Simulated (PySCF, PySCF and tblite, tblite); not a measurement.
# C4H7BF2: a path driven as a shift of bonds, and NMR exchange

How fast is a shift of bonds in C4H7BF2 (`C/C=C/CB(F)F`), and when do the exchanging lines merge?

Programs: PySCF 2.14.0 with density-fitted response routines of our own, and tblite 0.8.0. All values are computed, except where a source is named. Atoms count from 0 throughout.

## Step 1: The starting structure

14 atoms, charge 0, multiplicity 1; geometry from: force field or distance geometry start.

Bonds of the start (Å): B4–F5 1.44, B4–F6 1.44, C0–C1 1.48, C0–H7 1.12, C0–H8 1.11, C0–H9 1.12, C1–C2 1.34, C1–H10 1.10, C2–C3 1.49, C2–H11 1.09, C3–B4 1.60, C3–H12 1.12, C3–H13 1.11.

## Step 2: GFN2-xTB relaxation, start minimum

Job settings and geometry (Å):

```
{"job": {"xc": "GFN2-xTB", "basis": "xTB", "kind": "relax"}, "charge": 0, "multiplicity": 1}
C     -2.303800     0.388300     0.082700
C     -0.958200    -0.212500     0.229700
C      0.026800     0.021000    -0.650100
C      1.383700    -0.577100    -0.523300
B      2.245100     0.143100     0.620400
F      3.590600    -0.298800     0.873700
F      1.703100     1.258000     1.360000
H     -2.228600     1.503600     0.096800
H     -2.763400     0.056600    -0.872100
H     -2.969000     0.069100     0.926800
H     -0.763100    -0.862300     1.092000
H     -0.187100     0.658900    -1.509000
H      1.294000    -1.665300    -0.268300
H      1.929300    -0.483200    -1.481700
```

Launch:

```console
> OMP_NUM_THREADS=1 python ens_run.py task.json out
```

This one command runs the whole study; its stages follow in the order run.

The program printed:

```text
step      E/eV     max force
  0    -622.42869    3.652
  1    -622.82870    2.407
  2    -622.92407    3.348
  3    -623.04792    0.694
  4    -623.07100    0.408
  5    -623.08592    0.224
  6    -623.08799    0.121
  7    -623.09093    0.138
  8    -623.09211    0.150
  9    -623.09323    0.090
 10    -623.09405    0.070
 11    -623.09495    0.069
 12    -623.09560    0.072
 13    -623.09603    0.059
 14    -623.09635    0.050
 15    -623.09668    0.048
 16    -623.09697    0.050
 17    -623.09716    0.037
 18    -623.09729    0.032
 19    -623.09745    0.035
 20    -623.09765    0.051
 21    -623.09788    0.045
 22    -623.09813    0.048
 23    -623.09839    0.047
 24    -623.09870    0.052
 25    -623.09908    0.061
 26    -623.09946    0.045
 27    -623.09976    0.042
 28    -623.09999    0.046
 29    -623.10024    0.052
 30    -623.10062    0.056
 31    -623.10124    0.081
 32    -623.10216    0.114
 33    -623.10337    0.131
 34    -623.10483    0.114
 35    -623.10666    0.124
 36    -623.10903    0.157
 37    -623.11182    0.154
 38    -623.11452    0.177
 39    -623.11671    0.174
 40    -623.11434    0.390
 41    -623.12017    0.133
 42    -623.12174    0.096
 43    -623.12559    0.120
 44    -623.12653    0.107
 45    -623.13030    0.106
 46    -623.13453    0.103
 47    -623.13749    0.130
 48    -623.13773    0.230
 49    -623.14125    0.178
 50    -623.14364    0.137
 51    -623.14770    0.129
 52    -623.14871    0.087
 53    -623.15078    0.087
 54    -623.15327    0.086
 55    -623.15373    0.173
 56    -623.15470    0.072
 57    -623.15536    0.061
 58    -623.15675    0.128
 59    -623.15743    0.086
 60    -623.15820    0.119
 61    -623.15894    0.092
 62    -623.15984    0.090
 63    -623.16080    0.089
 64    -623.16192    0.092
 65    -623.16301    0.075
 66    -623.16399    0.073
 67    -623.16485    0.065
 68    -623.16566    0.073
 69    -623.16649    0.076
 70    -623.16739    0.082
 71    -623.16833    0.066
 72    -623.16929    0.085
 73    -623.17031    0.116
 74    -623.17146    0.103
 75    -623.17282    0.107
 76    -623.17441    0.090
 77    -623.17548    0.093
 78    -623.17643    0.118
 79    -623.17737    0.094
 80    -623.17839    0.071
 81    -623.17917    0.043
 82    -623.17943    0.047
 83    -623.18007    0.057
 84    -623.18060    0.055
 85    -623.18121    0.046
 86    -623.18183    0.062
 87    -623.18245    0.067
 88    -623.18326    0.093
 89    -623.18406    0.079
 90    -623.18474    0.055
 91    -623.18500    0.046
 92    -623.18528    0.048
 93    -623.18560    0.061
 94    -623.18610    0.071
 95    -623.18678    0.075
 96    -623.18751    0.065
 97    -623.18806    0.055
 98    -623.18845    0.042
 99    -623.18879    0.054
100    -623.18926    0.066
101    -623.18996    0.064
102    -623.19063    0.057
103    -623.19111    0.035
104    -623.19134    0.032
105    -623.19145    0.026
106    -623.19153    0.019
107    -623.19158    0.014
108    -623.19161    0.011
109    -623.19163    0.011
110    -623.19165    0.014
111    -623.19166    0.018
112    -623.19168    0.016
113    -623.19170    0.013
114    -623.19171    0.007
115    -623.19172    0.007
116    -623.19172    0.007
117    -623.19173    0.006
118    -623.19173    0.005
119    -623.19173    0.005
120    -623.19174    0.006
121    -623.19174    0.006
122    -623.19175    0.006
123    -623.19175    0.006
124    -623.19176    0.008
125    -623.19177    0.008
126    -623.19178    0.009
127    -623.19179    0.009
128    -623.19181    0.012
129    -623.19183    0.019
130    -623.19188    0.030
131    -623.19195    0.039
132    -623.19206    0.043
133    -623.19222    0.035
134    -623.19238    0.029
135    -623.19246    0.038
136    -623.19224    0.114
137    -623.19254    0.028
138    -623.19257    0.015
139    -623.19262    0.023
140    -623.19267    0.033
141    -623.19270    0.022
142    -623.19275    0.012
143    -623.19278    0.011
144    -623.19281    0.007
145    -623.19281    0.006
146    -623.19282    0.005
147    -623.19282    0.017
148    -623.19283    0.006
149    -623.19283    0.004
150    -623.19284    0.003
```

The energy fell by 0.764 eV, and the atoms moved 0.51 Å (root mean square).

## Step 3: Relaxed scan, to the middle

Job settings and geometry (Å):

```
{"job": {"xc": "GFN2-xTB", "basis": "xTB", "coordinate": [["d", [4, 3], 1], ["d", [4, 1], -1]], "kind": "drive"}, "charge": 0, "multiplicity": 1}
C     -2.415763     0.317674     0.015415
C     -1.091574    -0.369799     0.022638
C      0.041282     0.177336    -0.382839
C      1.373843    -0.515492    -0.361811
B      2.458463     0.197717     0.539894
F      3.534159    -0.428438     0.977572
F      2.398469     1.460794     0.905820
H     -2.326684     1.330621    -0.368097
H     -3.123714    -0.233560    -0.603037
H     -2.823242     0.358206     1.025204
H     -1.098509    -1.388342     0.390492
H      0.055370     1.196142    -0.745438
H      1.251129    -1.555543    -0.052624
H      1.766094    -0.547788    -1.385353
```

The program printed:

```text
point  coordinate     E/eV
  0     -1.901     -623.18092
  1     -1.744     -623.16289
  2     -1.581     -623.15191
  3     -1.426     -623.14033
  4     -1.274     -623.11551
  5     -1.127     -623.06604
  6     -0.980     -622.98659
  7     -0.833     -622.87457
  8     -0.682     -622.73153
  9     -0.529     -622.56898
 10     -0.371     -622.39313
 11     -0.202     -622.22369
 12     -0.017     -622.10967
```

The highest point is number 12, 24.7 kcal/mol above the first.

## Step 4: Relaxed scan, from the middle, back

Job settings and geometry (Å):

```
{"job": {"xc": "GFN2-xTB", "basis": "xTB", "coordinate": [["d", [4, 3], 1], ["d", [4, 1], -1]], "kind": "drive"}, "charge": 0, "multiplicity": 1}
C     -1.870983     0.377877     0.419658
C     -0.583983    -0.365080     0.197008
C      0.208648    -0.092333    -0.931456
C      1.559525    -0.533432    -0.949712
B      1.078439     0.192062     0.607744
F      1.518672    -0.594602     1.621891
F      1.278896     1.515198     0.807687
H     -1.840936     1.354172    -0.059573
H     -2.717763    -0.182313     0.021796
H     -2.034155     0.524072     1.485624
H     -0.564345    -1.362191     0.621782
H     -0.040419     0.793124    -1.506299
H      1.796199    -1.558342    -0.705955
H      2.221397    -0.084320    -1.672030
```

The program printed:

```text
point  coordinate     E/eV
  0     -0.214     -622.23621
  1     -0.379     -622.40274
  2     -0.534     -622.57282
  3     -0.684     -622.73267
  4     -0.830     -622.86958
  5     -0.974     -622.97860
  6     -1.119     -623.05942
  7     -1.264     -623.11322
```

## Step 5: Relaxed scan, from the middle, on

job is that of step 4.

The program printed:

```text
point  coordinate     E/eV
  0      0.157     -622.10770
  1      0.341     -622.22374
  2      0.507     -622.37569
  3      0.665     -622.53283
  4      0.818     -622.67329
  5      0.965     -622.78197
  6      1.114     -622.86330
  7      1.263     -622.91446
```

## Step 6: Nudged elastic band, leg 1

Job settings and geometry (Å):

```
{"job": {"xc": "GFN2-xTB", "basis": "xTB", "kind": "neb"}, "charge": 0, "multiplicity": 1}
C     -2.346038     0.126541     0.201781
C     -0.981778    -0.447764     0.014417
C      0.063488     0.232384    -0.424674
C      1.444326    -0.350047    -0.606815
B      2.403588     0.264648     0.489386
F      2.818997    -0.405095     1.545467
F      2.819329     1.514957     0.459051
H     -2.370795     1.175697    -0.081061
H     -3.071540    -0.419233    -0.400703
H     -2.649887     0.035813     1.244345
H     -0.879747    -1.497257     0.259411
H     -0.028256     1.283367    -0.663200
H      1.394323    -1.435370    -0.525686
H      1.793528    -0.093423    -1.609246
```

The program printed:

```text
image   E - E0 / eV
  0       0.0000
  1       0.0112
  2       0.0444
  3       0.1902
  4       5.9318
  5       2.7936
  6       0.2100
```

The run did not converge, so its numbers are no properties of the molecule.

## Step 7: Saddle search, leg 1

Job settings and geometry (Å):

```
{"job": {"xc": "GFN2-xTB", "basis": "xTB", "kind": "saddle"}, "charge": 0, "multiplicity": 1}
C     -1.869361     0.380870     0.428442
C     -0.566141    -0.353444     0.237783
C      0.225762    -0.082810    -0.933614
C      1.532996    -0.546126    -0.984051
B      1.012649     0.208965     0.663804
F      1.612596    -0.583402     1.582741
F      1.266532     1.525320     0.820413
H     -1.835600     1.362341    -0.039351
H     -2.698317    -0.182959     0.000857
H     -2.064906     0.517186     1.489506
H     -0.593775    -1.383638     0.580484
H     -0.029501     0.803278    -1.505445
H      1.793540    -1.531160    -0.629711
H      2.213526    -0.134422    -1.711858
```

The program printed:

```text
step      E/eV     max force
  0    -622.10770   0.3997
  1    -622.09690   0.1437
  2    -622.09789   0.0487
  3    -622.09806   0.0135
  4    -622.09817   0.0376
  5    -622.09821   0.0071
  6    -622.09822   0.0000
lowest wavenumbers (cm-1): -445.4 148.8 162.1 208.4 286.7 306.9
```

Point group C1; 1 imaginary mode, 445i cm⁻¹, carried by B4, C3, C1. It was not shown to link both ends.

## Step 8: DFT refinement, start: PBE0-D3(BJ)/def2-SVP

Job settings and geometry (Å):

```
{"job": {"xc": "PBE0", "basis": "def2-SVP", "kind": "refine"}, "charge": 0, "multiplicity": 1}
C     -2.346038     0.126541     0.201781
C     -0.981778    -0.447764     0.014417
C      0.063488     0.232384    -0.424674
C      1.444326    -0.350047    -0.606815
B      2.403588     0.264648     0.489386
F      2.818997    -0.405095     1.545467
F      2.819329     1.514957     0.459051
H     -2.370795     1.175697    -0.081061
H     -3.071540    -0.419233    -0.400703
H     -2.649887     0.035813     1.244345
H     -0.879747    -1.497257     0.259411
H     -0.028256     1.283367    -0.663200
H      1.394323    -1.435370    -0.525686
H      1.793528    -0.093423    -1.609246
```

The program printed:

```text
step      E/eV     max force
  0    -10356.53481   1.0932
  1    -10356.58108   0.4451
  2    -10356.58905   0.1660
  3    -10356.59076   0.1093
  4    -10356.59083   0.0488
  5    -10356.59066   0.1024
  6    -10356.59094   0.0414
  7    -10356.59081   0.0527
  8    -10356.59104   0.0187
  9    -10356.59093   0.0114
```

Wall time 94 s (1 thread of Arm Neoverse V1, shared host); peak memory 0.62 GiB.

Relaxing gained 0.056 eV and moved the atoms by 0.07 Å on average (rms).

**DFT refinement, saddle of leg 1: PBE0-D3(BJ)/def2-SVP**

Job settings and geometry (Å):

```
{"job": {"xc": "PBE0", "basis": "def2-SVP", "kind": "refine"}, "charge": 0, "multiplicity": 1}
C     -1.870515     0.377706     0.433516
C     -0.570575    -0.352804     0.230432
C      0.212173    -0.097152    -0.929649
C      1.539196    -0.552763    -0.964462
B      1.049644     0.221707     0.620369
F      1.581379    -0.546285     1.602990
F      1.276500     1.546563     0.769699
H     -1.799233     1.400121     0.070336
H     -2.683660    -0.125007    -0.090830
H     -2.117567     0.405728     1.492093
H     -0.566775    -1.362610     0.627268
H     -0.041463     0.779605    -1.515861
H      1.783952    -1.553305    -0.642683
H      2.206943    -0.141503    -1.703219
```

The program printed:

```text
step      E/eV     max force
  0    -10355.32689   1.1333
  1    -10355.40997   0.3140
  2    -10355.41046   0.2496
  3    -10355.41462   0.0641
  4    -10355.41480   0.0356
  5    -10355.41487   0.0055
```

Run time: 59 s. Hardware: 1 thread of Arm Neoverse V1, shared host; peak memory 0.61 GiB.

Gain 0.088 eV; displacement 0.07 Å root mean square.

**DFT refinement, end: PBE0-D3(BJ)/def2-SVP**

Job settings and geometry (Å):

```
{"job": {"xc": "PBE0", "basis": "def2-SVP", "kind": "refine"}, "charge": 0, "multiplicity": 1}
C     -1.633756     0.303787     0.328573
C     -0.184496    -0.201355     0.389680
C      0.486226    -0.004313    -0.949796
C      1.188649    -0.928809    -1.577275
B      0.710611     0.578953     1.445177
F      1.681381     0.002665     2.125057
F      0.599149     1.871761     1.671762
H     -1.655426     1.372568     0.131005
H     -2.175390    -0.209408    -0.462647
H     -2.139077     0.119485     1.273260
H     -0.184153    -1.271736     0.614769
H      0.357793     0.979175    -1.381295
H      1.332755    -1.912453    -1.162002
H      1.646727    -0.741320    -2.533154
```

The program printed:

```text
step      E/eV     max force
  0    -10356.35015   0.9828
  1    -10356.41520   0.1244
  2    -10356.41507   0.0982
  3    -10356.41549   0.1035
  4    -10356.41624   0.0720
  5    -10356.41630   0.0760
  6    -10356.41638   0.0236
  7    -10356.41640   0.0032
```

Run time: 82 s. Hardware: 1 thread of Arm Neoverse V1, shared host; peak memory 0.61 GiB.

Gain 0.066 eV; displacement 0.07 Å root mean square.

## Step 9: Shieldings, start: PBE0/pcSseg-1

Job settings and geometry (Å):

```
{"job": {"kind": "nmr", "xc": "PBE0", "basis": "pcSseg-1", "pop": false}, "charge": 0, "multiplicity": 1}
C     -2.325855     0.134608     0.227882
C     -0.967092    -0.444167     0.018311
C      0.085125     0.219124    -0.473326
C      1.466830    -0.352217    -0.641626
B      2.345324     0.252128     0.503748
F      2.709451    -0.450876     1.561690
F      2.721644     1.520286     0.487053
H     -2.369064     1.190451    -0.078075
H     -3.089389    -0.419810    -0.343473
H     -2.624840     0.073940     1.288141
H     -0.836483    -1.500147     0.291724
H     -0.036904     1.276887    -0.741430
H      1.447925    -1.449793    -0.575926
H      1.882866    -0.065194    -1.622219
```

The program printed:

```text
coarse grid: 11944 points
cycle   1  E = -380.7056563776  dE =  6.725e-01  |g| = 6.622e-01  |ddm| = 3.199e+00
cycle   2  E = -380.6631324399  dE =  4.252e-02  |g| = 8.797e-01  |ddm| = 8.575e-01
cycle   3  E = -380.7852365195  dE = -1.221e-01  |g| = 6.788e-02  |ddm| = 4.689e-01
cycle   4  E = -380.7860724501  dE = -8.359e-04  |g| = 3.043e-02  |ddm| = 6.834e-02
cycle   5  E = -380.7862672245  dE = -1.948e-04  |g| = 1.107e-02  |ddm| = 2.842e-02
cycle   6  E = -380.7862958535  dE = -2.863e-05  |g| = 2.552e-03  |ddm| = 9.710e-03
cycle   7  E = -380.7862974452  dE = -1.592e-06  |g| = 2.318e-04  |ddm| = 2.189e-03
final grid: 116856 points
cycle   8  E = -380.8357494443  dE = -5.666e-05  |g| = 7.043e-03  |ddm| = 2.412e-02
cycle   9  E = -380.8357479937  dE =  1.451e-06  |g| = 7.429e-03  |ddm| = 1.129e-02
cycle  10  E = -380.8357619465  dE = -1.395e-05  |g| = 2.599e-04  |ddm| = 5.955e-03
cycle  11  E = -380.8357619592  dE = -1.269e-08  |g| = 1.453e-04  |ddm| = 4.363e-04
cycle  12  E = -380.8357619640  dE = -4.782e-09  |g| = 3.721e-05  |ddm| = 1.396e-04
cycle  13  E = -380.8357619643  dE = -2.484e-10  |g| = 9.863e-06  |ddm| = 2.661e-05
converged SCF energy = -380.8357619643

GIAO shielding tensors (ppm)
atom      isotropic    diamagn.    paramagn.     s11        s22        s33       span
  0 C      162.816     247.023     -84.207    149.577    154.224    184.646     35.069
  1 C       46.475     257.367    -210.892    -68.439     61.884    145.980    214.419
  2 C       55.117     258.918    -203.801    -54.276     78.302    141.326    195.601
  3 C      163.004     253.065     -90.061    148.576    162.521    177.916     29.339
  4 B       74.216     193.565    -119.349     53.664     80.195     88.789     35.125
  5 F      245.003     467.032    -222.028     80.384    298.866    355.761    275.377
  6 F      245.441     468.627    -223.186     75.761    293.737    366.825    291.064
  7 H       29.574      29.875      -0.301     26.076     29.031     33.615      7.538
  8 H       29.406      27.759       1.647     25.612     27.117     35.490      9.878
  9 H       29.448      28.528       0.919     25.670     27.316     35.358      9.688
 10 H       25.538      33.552      -8.015     23.503     23.793     29.317      5.813
 11 H       25.735      34.141      -8.406     23.388     24.790     29.028      5.639
 12 H       29.572      31.605      -2.033     26.697     28.585     33.435      6.738
 13 H       29.511      29.408       0.103     26.441     27.083     35.008      8.567
```

Run time: 13 s. Hardware: 1 thread of Arm Neoverse V1, shared host; peak memory 0.74 GiB.

This run: HOMO -7.15 eV, LUMO -0.17 eV; dipole 1.71 D.

[end of part 1 of 2]
